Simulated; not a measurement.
# BeP6: a trial structure relaxed, part 3 of 3

Aim: relax a trial structure of BeP6 and see where it ends.

DFT PBE, scalar-relativistic, plane waves, PAW. Earlier steps stand in the parts before.

## Step 4: Relaxation on the finer mesh

The end of the coarse run is made exact in the group found at a tolerance of 0.06 Å and reduced to its primitive cell.

The input, input.yaml:

```yaml
crystal:
  lattice:
    - [0.0, 3.9784858503, 3.9784858503]
    - [3.9784858503, 0.0, 3.9784858503]
    - [3.9784858503, 3.9784858503, 0.0]
  atoms:
    - { symbol: Be, position: [0.0, 0.0, 0.0] }
    - { symbol: P, position: [0.7201858537, 0.2798141463, 0.2798141463] }
    - { symbol: P, position: [0.2798141463, 0.7201858537, 0.7201858537] }
    - { symbol: P, position: [0.2798141463, 0.7201858537, 0.2798141463] }
    - { symbol: P, position: [0.7201858537, 0.2798141463, 0.7201858537] }
    - { symbol: P, position: [0.2798141463, 0.2798141463, 0.7201858537] }
    - { symbol: P, position: [0.7201858537, 0.7201858537, 0.2798141463] }
basis:
  ecutwfc: 420
kpoints:
  mp_grid: { grid: [8, 8, 8] }
hamiltonian:
  xc: pbe
scf:
  occupations: { method: gaussian, width: 0.1 }
output:
  forces: true
  stress: true
  eigenvalues: true
relax:
  adjacent_minimum: "off"
  f_tol: 0.01
  max_steps: 80
  cell: { stress_tol: 0.05 }
```

Started as:

```sh
$ dft run input.yaml --threads 1 --pin off --max-ram 2048MiB --backend cpu --events-out ev --progress --plain --runs-dir out
```

The log of the run:

```text
Warning: RAYON_NUM_THREADS=1 ignored (pool sized by the plan → 1); use --threads N
Engine: dft, x86_64-unknown-linux-gnu
Pseudopotentials: kind: paw
Pseudopotential: Be, paw, valence charge 2, recommended cutoff 420 eV (normal), Be.paw
Pseudopotential: P, paw, valence charge 5, recommended cutoff 420 eV (normal), P.paw
Functional definition: PBE
  parameter kappa = 0.804
  parameter beta = 0.06672455060314922
  exchange = pbe_x(kappa = kappa, mu = beta*pi^2/3)
  correlation = pbe_c(beta = beta)
Crystal: 7 atoms, lattice volume = 125.946 Å³
Basis set: ecut = 420 eV, 2445 PW (Γ), exchange–correlation on 80×80×80 points (8 copies of the dense FFT grid, shifted against one another)
Bands: 23, of which v1, the nominal top of the filled ones, is band 16 counted from 1 (15 counted from 0)
Symmetry: 48 space group operations
Space group: Fm-3m (ITA 225), of the structure as read, at distance tolerance 5.0e-5 Å
k-points: 29 of 512
Non-local potential: Be, projectors of the file, l = 0: 2, l = 1: 2, l = 2: 1
Non-local potential: P, projectors of the file, l = 0: 2, l = 1: 2, l = 2: 2
PAW form: soft (Blöchl's): semilocal exchange-correlation on the pseudo side does not see the compensation charge
PAW one-centre angular grid: Be, 110 points (default); XC on 64 Gauss nodes
PAW one-centre angular grid: P, 110 points (default); XC on 64 Gauss nodes
Initial density: superposition of atomic densities (neutral atoms: chi_scale 0, normalization atom), corrected by the library's trained network
Initial wavefunctions: pseudopotential atomic-orbital guess
Functional: x = pbe(κ = 0.804, μ = 0.2195149727645171), c = pbe(β = 0.06672455060314922)
SCF iter   1: F=—  HF=-4622.355290 eV  |F-HF|=—  |Δ(HF+E_count)|=         —  Δρ=2.84e-3  dr2=1.86e-2  ethr=1.77e-3  ⟨swp⟩=8.9  Hψ=4470  notcnv=0
preconditioner: auto → LDOS  [metal: Δε(μ)=0.042 eV  Ē_g=8.163 eV  σ=0.100 eV  W_gap=0.23  n_scr=14 (ndim 8)  ℏωp=18.7 eV  f_vac=0.012  D(μ)=3.68/eV (n_scr^D=26)  β→1.0]
SCF iter   2: F=—  HF=-4622.356093 eV  |F-HF|=—  |Δ(HF+E_count)|=   8.04e-4  Δρ=1.14e-3  dr2=2.51e-3  ethr=5.81e-5  ⟨swp⟩=2.7  Hψ=1301  notcnv=0  defer=2
SCF iter   3: F=—  HF=-4622.356701 eV  |F-HF|=—  |Δ(HF+E_count)|=   6.08e-4  Δρ=8.82e-4  dr2=2.92e-3  ethr=7.83e-6  ⟨swp⟩=2.0  Hψ=1062  notcnv=0  defer=2
SCF iter   4: F=—  HF=-4622.355927 eV  |F-HF|=—  |Δ(HF+E_count)|=   7.75e-4  Δρ=9.93e-5  dr2=6.93e-6  ethr=7.83e-6  ⟨swp⟩=2.0  Hψ=960  notcnv=0  defer=2
SCF iter   5: F=—  HF=-4622.355942 eV  |F-HF|=—  |Δ(HF+E_count)|=   1.50e-5  Δρ=1.64e-5  dr2=4.65e-7  ethr=2.17e-8  ⟨swp⟩=2.3  Hψ=1096  notcnv=0  defer=2
SCF iter   6: F=-4622.355942 eV  HF=-4622.355942 eV  |F-HF|=1.06e-9  |Δ(HF+E_count)|=   2.67e-7  Δρ=3.05e-6  dr2=1.68e-8  ethr=3.13e-10  ⟨swp⟩=10.2  Hψ=3991  notcnv=0
SCF 1 converged in 6 iterations: F = -4622.355942 eV  dr2 = 1.68e-8
relax step   1: F+E_penalty+E_count = -4622.35594192 eV  Δ(F+E_penalty+E_count) = +0.000e0 eV  max|allowed force component| = 4.562e-2 eV/Å  Δτ_max = 0.0000 Å  P = -0.715 GPa  Ω = 125.946 Å³  (6 SCF iters, dr2 threshold 1.00e-7 eV, accepted)
Crystal: 7 atoms, lattice volume = 125.127 Å³
Initial density: handed on by an earlier stage of this run
Initial wavefunctions: those handed on with the density
iter 1 solved again at ethr=1.41e-6 eV; its pass at ethr=3.10e-3 eV (dr2=4.53e-4 eV) is discarded
SCF iter   1: F=—  HF=-4622.358630 eV  |F-HF|=—  |Δ(HF+E_count)|=         —  Δρ=3.68e-4  dr2=4.79e-4  ethr=1.41e-6  ⟨swp⟩=2.3  Hψ=4063  notcnv=0
preconditioner: auto → LDOS  [metal: Δε(μ)=0.025 eV  Ē_g=8.188 eV  σ=0.100 eV  W_gap=0.14  n_scr=14 (ndim 8)  ℏωp=18.8 eV  f_vac=0.010  D(μ)=3.47/eV (n_scr^D=26)  β→1.0]
SCF iter   2: F=—  HF=-4622.358486 eV  |F-HF|=—  |Δ(HF+E_count)|=   1.44e-4  Δρ=1.32e-4  dr2=2.24e-5  ethr=1.41e-6  ⟨swp⟩=2.3  Hψ=1095  notcnv=0
SCF iter   3: F=—  HF=-4622.358489 eV  |F-HF|=—  |Δ(HF+E_count)|=   3.43e-6  Δρ=4.66e-5  dr2=7.65e-6  ethr=7.01e-8  ⟨swp⟩=2.0  Hψ=1000  notcnv=0
SCF iter   4: F=—  HF=-4622.358488 eV  |F-HF|=—  |Δ(HF+E_count)|=   1.29e-6  Δρ=1.63e-5  dr2=8.02e-7  ethr=2.39e-8  ⟨swp⟩=2.1  Hψ=976  notcnv=0
SCF iter   5: F=-4622.358488 eV  HF=-4622.358488 eV  |F-HF|=4.48e-8  |Δ(HF+E_count)|=   2.18e-7  Δρ=5.27e-6  dr2=8.66e-8  ethr=2.19e-9  ⟨swp⟩=6.5  Hψ=3168  notcnv=0
SCF 2 converged in 5 iterations: F = -4622.358488 eV  dr2 = 8.66e-8
relax step   2: F+E_penalty+E_count = -4622.35848789 eV  Δ(F+E_penalty+E_count) = -2.546e-3 eV  max|allowed force component| = 2.501e-2 eV/Å  Δτ_max = 0.0004 Å  P = -0.271 GPa  Ω = 125.127 Å³  energy of the carried Pulay correction = +1.010e-4 eV  (5 SCF iters, dr2 threshold 7.00e-7 eV, accepted)
Crystal: 7 atoms, lattice volume = 124.674 Å³
Basis set: ecut = 420 eV, 2421 PW (Γ), exchange–correlation on 80×80×80 points (8 copies of the dense FFT grid, shifted against one another)
iter 1 solved again at ethr=3.00e-7 eV; its pass at ethr=3.10e-3 eV (dr2=9.59e-5 eV) is discarded
SCF iter   1: F=—  HF=-4622.358989 eV  |F-HF|=—  |Δ(HF+E_count)|=         —  Δρ=1.90e-4  dr2=1.05e-4  ethr=3.00e-7  ⟨swp⟩=2.6  Hψ=4073  notcnv=0
preconditioner: auto → LDOS  [metal: Δε(μ)=0.032 eV  Ē_g=8.208 eV  σ=0.100 eV  W_gap=0.18  n_scr=14 (ndim 8)  ℏωp=18.8 eV  f_vac=0.010  D(μ)=3.42/eV (n_scr^D=14)  β→1.0]
SCF iter   2: F=—  HF=-4622.358962 eV  |F-HF|=—  |Δ(HF+E_count)|=   2.79e-5  Δρ=6.62e-5  dr2=4.05e-6  ethr=3.00e-7  ⟨swp⟩=2.0  Hψ=1091  notcnv=0
SCF iter   3: F=—  HF=-4622.358963 eV  |F-HF|=—  |Δ(HF+E_count)|=   1.23e-6  Δρ=1.22e-5  dr2=5.53e-7  ethr=5.73e-10  ⟨swp⟩=8.6  Hψ=3748  notcnv=0
SCF iter   4: F=—  HF=-4622.358963 eV  |F-HF|=—  |Δ(HF+E_count)|=   1.07e-8  Δρ=8.63e-6  dr2=2.63e-7  ethr=5.73e-10  ⟨swp⟩=5.0  Hψ=2530  notcnv=0
SCF iter   5: F=-4622.358963 eV  HF=-4622.358963 eV  |F-HF|=6.79e-10  |Δ(HF+E_count)|=   5.66e-8  Δρ=1.31e-6  dr2=3.75e-9  ethr=5.73e-10  ⟨swp⟩=5.0  Hψ=2326  notcnv=0
SCF 3 converged in 5 iterations: F = -4622.358963 eV  dr2 = 3.75e-9
relax step   3: F+E_penalty+E_count = -4622.35896273 eV  Δ(F+E_penalty+E_count) = -4.748e-4 eV  max|allowed force component| = 3.237e-3 eV/Å  Δτ_max = 0.0005 Å  P = +0.003 GPa  Ω = 124.674 Å³  energy of the carried Pulay correction = +1.572e-4 eV  (5 SCF iters, dr2 threshold 1.83e-7 eV, accepted)
Initial wavefunctions: pseudopotential atomic-orbital guess (no wavefunctions were taken with the density)
iter 1 solved again at ethr=1.28e-6 eV; its pass at ethr=3.10e-3 eV (dr2=4.08e-4 eV) is discarded
SCF iter   1: F=—  HF=-4622.358814 eV  |F-HF|=—  |Δ(HF+E_count)|=         —  Δρ=5.86e-6  dr2=6.44e-9  ethr=1.28e-6  ⟨swp⟩=3.1  Hψ=6228  notcnv=0
eigensolver tolerance schedule: the retry pair's looser diagonalisation over-reported the residual by 63362.47 of it (diagonalisation noise at an unbounded share of the residual, at the tolerance the schedule requests for it); recorded, not acted on — ethr = c·dr2/N_el stays at c = 1.0e-1
preconditioner: auto → LDOS  [metal: Δε(μ)=0.033 eV  Ē_g=8.208 eV  σ=0.100 eV  W_gap=0.18  n_scr=14 (ndim 8)  ℏωp=18.8 eV  f_vac=0.010  D(μ)=3.40/eV (n_scr^D=14)  β→1.0]
SCF iter   2: F=—  HF=-4622.358819 eV  |F-HF|=—  |Δ(HF+E_count)|=   4.63e-6  Δρ=1.21e-6  dr2=4.79e-9  ethr=2.01e-11  ⟨swp⟩=4.0  Hψ=1815  notcnv=0
SCF iter   3: F=—  HF=-4622.358819 eV  |F-HF|=—  |Δ(HF+E_count)|=   1.16e-9  Δρ=5.60e-7  dr2=9.23e-10  ethr=1.50e-11  ⟨swp⟩=2.0  Hψ=1112  notcnv=0
SCF iter   4: F=—  HF=-4622.358819 eV  |F-HF|=—  |Δ(HF+E_count)|=  1.91e-11  Δρ=2.11e-7  dr2=1.24e-10  ethr=2.88e-12  ⟨swp⟩=2.0  Hψ=955  notcnv=0
SCF iter   5: F=-4622.358819 eV  HF=-4622.358819 eV  |F-HF|=6.37e-12  |Δ(HF+E_count)|=  9.09e-12  Δρ=8.36e-8  dr2=8.42e-12  ethr=1.00e-12  ⟨swp⟩=7.1  Hψ=3204  notcnv=0
SCF 4 converged in 5 iterations: F = -4622.358819 eV  dr2 = 8.42e-12
relax step   4: F+E_penalty+E_count = -4622.35881856 eV  Δ(F+E_penalty+E_count) = +1.442e-4 eV  max|allowed force component| = 3.216e-3 eV/Å  Δτ_max = 0.0000 Å  P = +0.000 GPa  Ω = 124.674 Å³  stress off target by 1.49e-4 GPa  SCF on the basis re-selected at this cell (its energy is not comparable with the rows above)  (5 SCF iters)
basis re-selected at this cell: Δ(F+E_penalty+E_count) = +1.442e-4 eV, ΔP = -0.003 GPa vs the last step (what re-selecting the basis moved, of the pressure what is left beyond the Pulay correction that the steps carried, after the strain that the cell walked since its last selection, with what the two solves' SCF thresholds leave and, on support functions, any second-order correction that the steps lacked; it is no measure of the basis error at this ecutwfc). This SCF's stress stands 1.49e-4 GPa from its target on what of the cell is left free (relax.cell.stress_tol is 5.00e-2 GPa) and its largest allowed force component is 3.22e-3 eV/Å (relax.f_tol is 1.00e-2 eV/Å): within both
SCF converged after 5 iterations
Free energy (F): -4622.358819 eV
Harris-Foulkes:  -4622.358819 eV  (|F-HF|=6.37e-12)
Internal energy: -4622.341803 eV  (E = F + TS)
E sigma→0 (E₀):  -4622.350311 eV
Entropy (-TS):   -0.017016 eV (-2.431 meV/atom)
Fermi energy:    7.341898 eV
--- Per-component energies (eV) ---
  E_band       = 31.558116
  E_kinetic    = 435.123951
  E_local      = -421.479733  (includes V_loc(G=0)·N_el)
  E_nonlocal   = 206.977773
  E_hartree    = 118.702525
  E_xc         = -384.508715
  E_vxc        = -380.227731  (∫ρ·V_xc dr)
  E_paw        = -3475.033760  (= ΣΔE_a)
  E_vpaw       = -46.241164  (= ΣTr[D̂ρ^β])
  E_aug_tail   = 0.000020  (compensation charges beyond the density's cutoff)
  E_ewald      = -1102.123863
  E_smearing   = -0.017016  (= −TS)
  E_closure    = -0.000000  (closes the sum)
  Σ components = -4622.358819   (vs F -4622.358819, Δ=0.00e0)
--- Forces (eV/Å), atoms counted from 1 ---
  atom   1  Be     0.00000000    -0.00000000     0.00000000
  atom   2  P      0.00321635     0.00000000    -0.00000000
  atom   3  P     -0.00321635    -0.00000000     0.00000000
  atom   4  P     -0.00000000     0.00321635     0.00000000
  atom   5  P      0.00000000    -0.00321635    -0.00000000
  atom   6  P     -0.00000000    -0.00000000     0.00321635
  atom   7  P      0.00000000     0.00000000    -0.00321635
  max |Σ_I F_I| component: 1.75e-17 eV/Å
--- Stress (GPa, compression-positive) ---
        0.000149       0.000000       0.000000
        0.000000       0.000149       0.000000
        0.000000       0.000000       0.000149
  P = ⅓ Tr σ = 0.0001 GPa (0.001 kbar)
--- Band table (eV; the first three rows and the last of 29) ---
  k-point 0: bands = ["-8.2591", "-3.5028", "-3.5028", "-3.5028", "-1.5054", "-0.1842", "-0.1842", "1.6892", "1.6892", "1.6892", "1.8851", "1.8851", "1.8851", "7.7014", "8.3673", "8.3673", "8.3673", "9.3410", "10.6931", "10.6931", "10.6931", "11.3370", "11.3370"]
  k-point 1: bands = ["-8.2016", "-3.8639", "-3.4840", "-3.4840", "-1.1571", "-0.5222", "-0.5222", "1.5017", "1.9801", "1.9801", "2.1053", "2.2284", "2.2284", "7.9372", "7.9372", "7.9483", "8.4362", "9.5455", "9.8557", "10.5396", "10.5396", "10.7341", "10.7341"]
  k-point 2: bands = ["-8.0461", "-4.5169", "-3.4303", "-3.4303", "-1.0730", "-1.0730", "-0.5519", "1.1869", "2.3660", "2.3660", "2.5858", "3.2539", "3.2539", "6.9563", "6.9563", "8.3279", "8.6288", "8.6542", "9.3950", "9.3950", "10.3124", "10.5319", "10.5319"]
  k-point 28: bands = ["-7.6025", "-4.6208", "-4.2672", "-4.2672", "-2.1128", "-1.2268", "2.4520", "2.4520", "2.7174", "3.0286", "3.0286", "3.5186", "4.0623", "6.7359", "6.7359", "7.0713", "7.6656", "7.7658", "8.0138", "8.0138", "8.6828", "9.4678", "10.3178"]
--- Relaxed structure (3 steps of the walk, 3 accepted, 1 SCFs on fresh bases) ---
  F+E_penalty+E_count = -4622.35881856 eV   max|allowed force component| = 3.216e-3 eV/Å   (the final SCF, on the basis selected at the relaxed cell)
  cell:  # Å, volume = 124.6742 Å³
    - [2.2961020223235748e-33, 3.965051831898589, 3.965051831898589]
    - [3.965051831898589, 1.6846573783761044e-33, 3.965051831898589]
    - [3.965051831898589, 3.965051831898589, 2.522209156283317e-33]
  atoms:
    - { symbol: Be, position: [1.3625814107190406e-20, -5.83963461736731e-21, -5.839634617367241e-21] }
    - { symbol: P, position: [0.7201747985692988, 0.2798252014307013, 0.2798252014307012] }
    - { symbol: P, position: [0.2798252014307012, 0.7201747985692988, 0.7201747985692988] }
    - { symbol: P, position: [0.2798252014307013, 0.7201747985692988, 0.2798252014307012] }
    - { symbol: P, position: [0.7201747985692988, 0.2798252014307012, 0.7201747985692988] }
    - { symbol: P, position: [0.2798252014307013, 0.2798252014307013, 0.7201747985692988] }
    - { symbol: P, position: [0.7201747985692988, 0.7201747985692988, 0.2798252014307012] }
```

Run time: 22 s. Hardware: 1 thread of Intel Xeon Platinum 8259CL at 2.50GHz (Skylake/Cascade Lake), shared host; peak memory 0.55 GiB.

Step by step:

```
step  E - E(step 1) (eV/cell)  largest force component (eV/Å)  pressure (GPa)  volume (Å³)
   1                   0.0000                          0.0456           -0.72       125.95
   2                  -0.0025                          0.0250           -0.27       125.13
   3                  -0.0030                          0.0032            0.00       124.67
   4                  -0.0029                          0.0032            0.00       124.67
```

Step 1 is the start. Step 4 repeats the geometry before it on a plane-wave basis chosen anew for that cell, so its energy need not be comparable with the rows above.

Lengths and angles in the start's conventional setting:

|  | before | after | change |
| --- | --- | --- | --- |
| a (Å) | 7.957 | 7.930 | -0.3 % |
| b (Å) | 7.957 | 7.930 | -0.3 % |
| c (Å) | 7.957 | 7.930 | -0.3 % |
| volume (Å³/atom) | 17.99 | 17.81 | -1.0 % |
| shortest distance (Å) | 2.226 | 2.219 | -0.3 % |
| space group (0.01 Å) | Fm-3m | Fm-3m | same |

Forces and stress were held to the start's 48 operations: a distortion of lower symmetry was not tested.

## Step 5: Changed: dispersion d3bj, scf.algorithm density_mixing

The input, input.yaml:

```yaml
crystal:
  lattice:
    - [0.0, 3.9650518319, 3.9650518319]
    - [3.9650518319, 0.0, 3.9650518319]
    - [3.9650518319, 3.9650518319, 0.0]
  atoms:
    - { symbol: Be, position: [0.0, 0.0, 0.0] }
    - { symbol: P, position: [0.7201747986, 0.2798252014, 0.2798252014] }
    - { symbol: P, position: [0.2798252014, 0.7201747986, 0.7201747986] }
    - { symbol: P, position: [0.2798252014, 0.7201747986, 0.2798252014] }
    - { symbol: P, position: [0.7201747986, 0.2798252014, 0.7201747986] }
    - { symbol: P, position: [0.2798252014, 0.2798252014, 0.7201747986] }
    - { symbol: P, position: [0.7201747986, 0.7201747986, 0.2798252014] }
basis:
  ecutwfc: 420
kpoints:
  mp_grid: { grid: [8, 8, 8] }
hamiltonian:
  xc: pbe
  dispersion: d3bj
scf:
  occupations: { method: gaussian, width: 0.1 }
  algorithm: density_mixing
output:
  forces: true
  eigenvalues: true
  stress: true
```

Started as:

```sh
$ dft run input.yaml --threads 1 --pin off --max-ram 2048MiB --backend cpu --events-out ev --progress --plain --runs-dir out
```

The log of the run, cut to the lines that bear on the results:

```text
Warning: RAYON_NUM_THREADS=1 ignored (pool sized by the plan → 1); use --threads N
[...]
[... 4 set-up lines as earlier in the session ...]
[...]
Crystal: 7 atoms, lattice volume = 124.674 Å³
[...]
  atom   4  P     -0.00000000    -0.01213574    -0.00000000
  atom   5  P      0.00000000     0.01213574    -0.00000000
  atom   6  P     -0.00000000    -0.00000000    -0.01213574
  atom   7  P     -0.00000000    -0.00000000     0.01213574
[...]
--- Stress (GPa, compression-positive) ---
       -3.286833      -0.000000      -0.000000
       -0.000000      -3.286833      -0.000000
       -0.000000       0.000000      -3.286833
  P = ⅓ Tr σ = -3.2868 GPa (-32.868 kbar)
--- Band table (eV; the first three rows and the last of 29) ---
[... band rows left out ...]
[...]
```

It took 5.4 s on 1 thread of Intel Xeon Platinum 8259CL at 2.50GHz (Skylake/Cascade Lake), shared host; peak memory 0.52 GiB.

| run | ending | energy change | pressure (GPa) | gap (eV) | force (eV/Å) | cycles | time |
| --- | --- | --- | --- | --- | --- | --- | --- |
| step 4 | converged | 0 | 0.0 | 0.00 | 0.00 | - | 22 s |
| variant | converged | -341.9 meV/atom (offset of the dispersion model) | -3.3 | 0.00 | 0.01 | 6 | 5.4 s |

Changing the dispersion term and solver moves the energy by -341.9 meV/atom, and the pressure goes from 0.0 to -3.3 GPa. The dispersion term adds attraction between atoms and pulls the pressure down.

## Step 6: Summary of results

What follows sums up all 3 parts. Changes of volume or cell count from the first structure of part 1.

| quantity | value |
| --- | --- |
| symmetry at the end (tolerance 0.05 Å) | space group Fm-3m (No. 225) |
| conventional cell | a = 7.930 Å, b = 7.930 Å, c = 7.930 Å, α = 90.00°, β = 90.00°, γ = 90.00° |
| volume | 17.81 Å³/atom |
| energy over the elements, black P | +0.64 eV/atom |
| gap on the mesh | none (metal) |

In words: The space group Fm-3m (No. 225) is kept, and the volume per atom shrinks by 20.7 % from the first guess. With a positive formation energy it can't be a ground state. No finished test with a distortion of lower symmetry is shown, so the end may be a saddle point.
